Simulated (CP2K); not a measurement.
# HfHSClF2 (SMILES [F][Hf]([F])([SH])[Cl]): GFN2-xTB

What is the vertical ionisation energy of HfHSClF2 at GFN2-xTB? The job is set up through an ASE script.

The results are computed with CP2K 2026.2.

4 further runs of the same task are left out: 2 that didn't finish, 2 set aside as unsound or not needed.

### Step 1. The structure to begin with

The species is HfHSClF2 (6 atoms), meant as a singlet with charge 0. As SMILES, `[F][Hf]([F])([SH])[Cl]`. The coordinates come from a PBE0-D4/def2-TZVP relaxation. This is one conformer, not always the lowest.

Bond lengths: F1–Hf2 1.890 Å, Hf2–F3 1.887 Å, Hf2–S4 2.430 Å, Hf2–Cl5 2.338 Å, S4–H6 1.348 Å. Angles: F1–Hf2–F3 111.8°, F1–Hf2–S4 108.3°, F1–Hf2–Cl5 108.7°, F3–Hf2–S4 106.9°, F3–Hf2–Cl5 110.4°, S4–Hf2–Cl5 110.8°, Hf2–S4–H6 90.7°.

### Step 2. Energy and forces at GFN2-xTB

molecule.xyz

```xyz
6

F     -0.570800    -1.671500    -0.920000
Hf     0.396300    -0.147000    -0.361600
F      2.241000    -0.509500    -0.195700
S     -0.398700     0.495400     1.843300
Cl     0.040000     1.572700    -1.904900
H     -1.665700     0.196000     1.492700
```

cp2k_ase.py

```python
import numpy as np
from ase.io import read
from ase.calculators.cp2k import CP2K

atoms = read("molecule.xyz")
atoms.set_cell([13.9, 13.2, 13.7])
atoms.center()
template = """
&FORCE_EVAL
   METHOD QUICKSTEP
   &DFT
      CHARGE 0
      MULTIPLICITY 1
      &QS
         METHOD XTB
         EPS_DEFAULT 1.0E-10
         &XTB
            GFN_TYPE TBLITE
            &TBLITE
               METHOD GFN2
            &END TBLITE
            CHECK_ATOMIC_CHARGES F
         &END XTB
      &END QS
      &POISSON
         PERIODIC NONE
         POISSON_SOLVER ANALYTIC
      &END POISSON
      &SCF
         SCF_GUESS ATOMIC
         EPS_SCF 1.0E-07
         MAX_SCF 150
         ADDED_MOS 2
         &DIAGONALIZATION
            ALGORITHM STANDARD
         &END DIAGONALIZATION
         &MIXING
            METHOD DIRECT_P_MIXING
            ALPHA 0.4
         &END MIXING
      &END SCF
      &PRINT
         &MOMENTS
            PERIODIC F
            REFERENCE COM
            MAX_MOMENT 1
         &END MOMENTS
         &MO ON
            ENERGIES T
            OCCUPATION_NUMBERS T
            NDIGITS 6
            &EACH
               QS_SCF 0
            &END EACH
            ADD_LAST NUMERIC
         &END MO
         &HIRSHFELD OFF
         &END HIRSHFELD
      &END PRINT
   &END DFT
   &SUBSYS
   &END SUBSYS
&END FORCE_EVAL
"""
cp2k = CP2K(command="cp2k.psmp -s", label="qs", inp=template, basis_set=None, basis_set_file=None, potential_file=None, pseudo_potential=None, xc=None, cutoff=None, max_scf=None, charge=None, uks=False,
            force_eval_method=None, print_level="LOW", poisson_solver=None, stress_tensor=False)
atoms.calc = cp2k
e = atoms.get_potential_energy()
f = atoms.get_forces()
print(f"energy = {e:.6f} eV")
print("forces (eV/angstrom):")
for s, v in zip(atoms.get_chemical_symbols(), f):
    print(f"{s:2s} {v[0]:10.5f} {v[1]:10.5f} {v[2]:10.5f}")
```

Launch:

```bash
OMP_NUM_THREADS=1 python cp2k_ase.py
```

The log of the run:

```text
energy = -527.062874 eV
forces (eV/angstrom):
F     0.58643    1.14999    0.46387
Hf    0.25644    0.07223   -0.72581
F    -1.29047    0.31584   -0.12639
S     0.02471   -0.31675   -0.73360
Cl    0.27727   -1.24537    1.03596
H     0.14561    0.02405    0.08598
```

qs.out:

```text
CP2K| version string:                                       CP2K version 2026.2
 CP2K| Input file name                                                    qs.inp

[... 16 lines left out ...]
 *** WARNING in qs_kind_types.F:2330 :: Information provided in the input ***
[... 11 lines left out ...]
 *** WARNING in qs_kind_types.F:2330 :: Information provided in the input ***
[... 132 lines left out ...]
  Repulsive potential energy:                                   0.02724286696153
[... 4 lines left out ...]
  Electronic entropic energy:                                  -0.00000000001395
[... 5 lines left out ...]
 TB_DIPOLE| Dipole type                                             non-periodic
[... 3 lines left out ...]
 TB_DIPOLE| Derivative [a.u.]       0.00000000       0.00000000       0.00000000
[... 38 lines left out ...]
 -------------------------------------------------------------------------------
```

Wall time 0.78 s (1 thread of Arm Neoverse V2, shared host).

### Step 3. The doublet cation, same level

molecule.xyz is that of step 2.

run.py

```python
import numpy as np
from ase.io import read
from ase.calculators.cp2k import CP2K

atoms = read("molecule.xyz")
atoms.set_cell([13.9, 13.2, 13.7])
atoms.center()
cp2k_input = """
&FORCE_EVAL
  METHOD QS
  &DFT
    CHARGE 1
    MULTIPLICITY 2
    SPIN_POLARIZED T
    &QS
      METHOD XTB
      EPS_DEFAULT 1.0E-10
      &XTB
        GFN_TYPE TBLITE
        &TBLITE
          METHOD GFN2
        &END TBLITE
        CHECK_ATOMIC_CHARGES F
      &END XTB
    &END QS
    # no periodic images
    &POISSON
      PERIODIC NONE
      POISSON_SOLVER ANALYTIC
    &END POISSON
    # SCF settings
    &SCF
      SCF_GUESS ATOMIC
      EPS_SCF 1.0E-07
      MAX_SCF 150
      ADDED_MOS 2
      &DIAGONALIZATION
        ALGORITHM STANDARD
      &END DIAGONALIZATION
      &MIXING
        METHOD DIRECT_P_MIXING
        ALPHA 0.4
      &END MIXING
      &SMEAR ON
        METHOD FERMI_DIRAC
        ELECTRONIC_TEMPERATURE [K] 300
      &END SMEAR
    &END SCF
    &PRINT
      &MOMENTS
        PERIODIC F
        REFERENCE COM
        MAX_MOMENT 1
      &END MOMENTS
      &MO ON
        ENERGIES T
        OCCUPATION_NUMBERS T
        NDIGITS 6
        &EACH
          QS_SCF 0
        &END EACH
        ADD_LAST NUMERIC
      &END MO
      &HIRSHFELD OFF
      &END HIRSHFELD
    &END PRINT
  &END DFT
  &SUBSYS
  &END SUBSYS
&END FORCE_EVAL
"""
cp2k = CP2K(command="cp2k.psmp -s", label="mol", inp=cp2k_input, basis_set=None, basis_set_file=None, potential_file=None, pseudo_potential=None, xc=None, cutoff=None, max_scf=None, charge=None, uks=False,
            force_eval_method=None, print_level="LOW", poisson_solver=None, stress_tensor=False)
atoms.calc = cp2k
print("E / eV:", round(atoms.get_potential_energy(), 6))
forces = atoms.get_forces()
print(np.array2string(forces, precision=5, suppress_small=True))
print("largest force / (eV/A): %.4f" % np.linalg.norm(forces, axis=1).max())
```

Launch:

```bash
OMP_NUM_THREADS=1 python run.py
```

The log of the run:

```text
E / eV: -511.725666
[[ 0.82707  1.47679  0.58769]
 [ 0.78158 -0.57098 -1.68165]
 [-1.67241  0.36452 -0.18187]
 [ 0.03264 -0.03277  0.31695]
 [ 0.29277 -1.19719  0.89623]
 [-0.26165 -0.04038  0.06264]]
largest force / (eV/A): 1.9403
```

mol.out:

```text
CP2K| version string:                                       CP2K version 2026.2
 CP2K| Input file name                                                   mol.inp

[... 16 lines left out ...]
 *** WARNING in qs_kind_types.F:2330 :: Information provided in the input ***
[... 11 lines left out ...]
 *** WARNING in qs_kind_types.F:2330 :: Information provided in the input ***
[... 142 lines left out ...]
  Repulsive potential energy:                                   0.02724286696153
[... 4 lines left out ...]
  Electronic entropic energy:                                  -0.00072363746544
[... 5 lines left out ...]
 TB_DIPOLE| Dipole type                                             non-periodic
[... 3 lines left out ...]
 TB_DIPOLE| Derivative [a.u.]       0.00000000       0.00000000       0.00000000
[... 49 lines left out ...]
 -------------------------------------------------------------------------------
```

Wall time 0.86 s (1 thread of Arm Neoverse V2, shared host).

### Step 4. Summary of results

Level: GFN2-xTB.

| quantity | value |
| --- | --- |
| singlet HfHSClF2: total energy | -19.36921 Eh |
| singlet HfHSClF2: dipole moment (from atomic charges alone) | 3.58 D |
| singlet HfHSClF2: HOMO energy | -12.32 eV |
| singlet HfHSClF2: LUMO energy | -11.15 eV |
| singlet HfHSClF2: HOMO–LUMO gap | 1.18 eV |
| doublet cation: total energy | -18.80557 Eh |
| doublet cation: HOMO energy (highest over α and β) | -18.15 eV |
| doublet cation: LUMO energy (lowest over α and β) | -18.04 eV |
| vertical ionisation energy (to the doublet cation) | 15.337 eV |

Removing an electron at fixed nuclei costs 15.34 eV (1480 kJ/mol). xTB total energies overstate such differences by several eV unless an empirical shift is taken off; none is applied here. The dipole (singlet HfHSClF2) comes from point charges on the atoms alone, without atomic dipoles, so it is partial.
